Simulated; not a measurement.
# ScW3: a trial structure relaxed

Aim: relax a trial structure of ScW3 and see where it ends.

Computed with an electronic-structure code (DFT PBE, scalar-relativistic, plane waves, PAW, unless a step's input says otherwise).

## (1) The starting structure

Symmetry: Pm-3n, No. 223, cubic system. Conventional cell: a = 5.249 Å, b = 5.249 Å, c = 5.249 Å, α = 90.00°, β = 90.00°, γ = 90.00°. Sc (site symmetry m-3) is surrounded by 12 W at 2.93 Å. W (site symmetry -4m2) has 2 W at 2.62 Å and 4 Sc at 2.93 Å in its first shell of neighbours.

Structure file:

```xyz
8
Lattice="5.2485 0.0000 0.0000 0.0000 5.2485 0.0000 0.0000 0.0000 5.2485" Properties=species:S:1:pos:R:3 pbc="T T T"
Sc    0.0000    0.0000    0.0000
Sc    2.6243    2.6243    2.6243
W     1.3121    0.0000    2.6243
W     2.6243    3.9364    0.0000
W     3.9364    0.0000    2.6243
W     2.6243    1.3121    0.0000
W     0.0000    2.6243    3.9364
W     0.0000    2.6243    1.3121
```

The cell is invented: species swapped into a database cell of Nb3Ga (Pm-3n, No. 223), with W on the Nb sites and Sc on the Ga sites. Lengths come from tabulated atomic sizes and are only a guess.

## (2) Probe: one point on a coarse mesh

The input, input.yaml:

```yaml
crystal:
  lattice:
    - [5.24854949, 0.0, 0.0]
    - [0.0, 5.24854949, 0.0]
    - [0.0, 0.0, 5.24854949]
  atoms:
    - { symbol: Sc, position: [0.0, 0.0, 0.0] }
    - { symbol: Sc, position: [0.5, 0.5, 0.5] }
    - { symbol: W, position: [0.25, 0.0, 0.5] }
    - { symbol: W, position: [0.5, 0.75, 0.0] }
    - { symbol: W, position: [0.75, 0.0, 0.5] }
    - { symbol: W, position: [0.5, 0.25, 0.0] }
    - { symbol: W, position: [0.0, 0.5, 0.75] }
    - { symbol: W, position: [0.0, 0.5, 0.25] }
basis:
  ecutwfc: 420
kpoints:
  mp_grid: { grid: [4, 4, 4] }
hamiltonian:
  xc: pbe
scf:
  occupations: { method: gaussian, width: 0.1 }
  lower_state_search: "off"
output:
  forces: true
  stress: true
  eigenvalues: true
```

Run with:

```sh
$ dft run input.yaml --threads 1 --pin off --max-ram 2560MiB --backend cpu --events-out ev --progress --plain --runs-dir out
```

Standard output, cut to the lines that bear on the results:

```text
[...]
SCF converged after 6 iterations
Free energy (F): -66577.871995 eV
[...]
E sigma→0 (E₀):  -66577.865480 eV
Entropy (-TS):   -0.013029 eV (-1.629 meV/atom)
Fermi energy:    17.490172 eV
[...]
--- Forces (eV/Å), atoms counted from 1 ---
  atom   1  Sc     0.00000000    -0.00000000     0.00000000
  atom   2  Sc     0.00000000    -0.00000000    -0.00000000
  atom   3  W     -0.00000000     0.00000000     0.00000000
  atom   4  W     -0.00000000    -0.00000000     0.00000000
  atom   5  W      0.00000000    -0.00000000     0.00000000
  atom   6  W      0.00000000     0.00000000     0.00000000
  atom   7  W     -0.00000000    -0.00000000     0.00000000
  atom   8  W     -0.00000000    -0.00000000    -0.00000000
[...]
--- Stress (GPa, compression-positive) ---
      -10.083516       0.000000       0.000000
        0.000000     -10.083516      -0.000000
        0.000000      -0.000000     -10.083516
  P = ⅓ Tr σ = -10.0835 GPa (-100.835 kbar)
--- Band table (eV; the first three rows and the last of 10) ---
[...]
```

Run time: 7 s. Hardware: 1 thread of Intel Xeon at 2.70GHz, shared host; peak memory 0.44 GiB.

From the probe: pressure -10.1 GPa, largest force 0.00 eV/Å, gap on this mesh none (metal). A cheap, loose relaxation comes first.

(Part 1 of 3 ends here.)
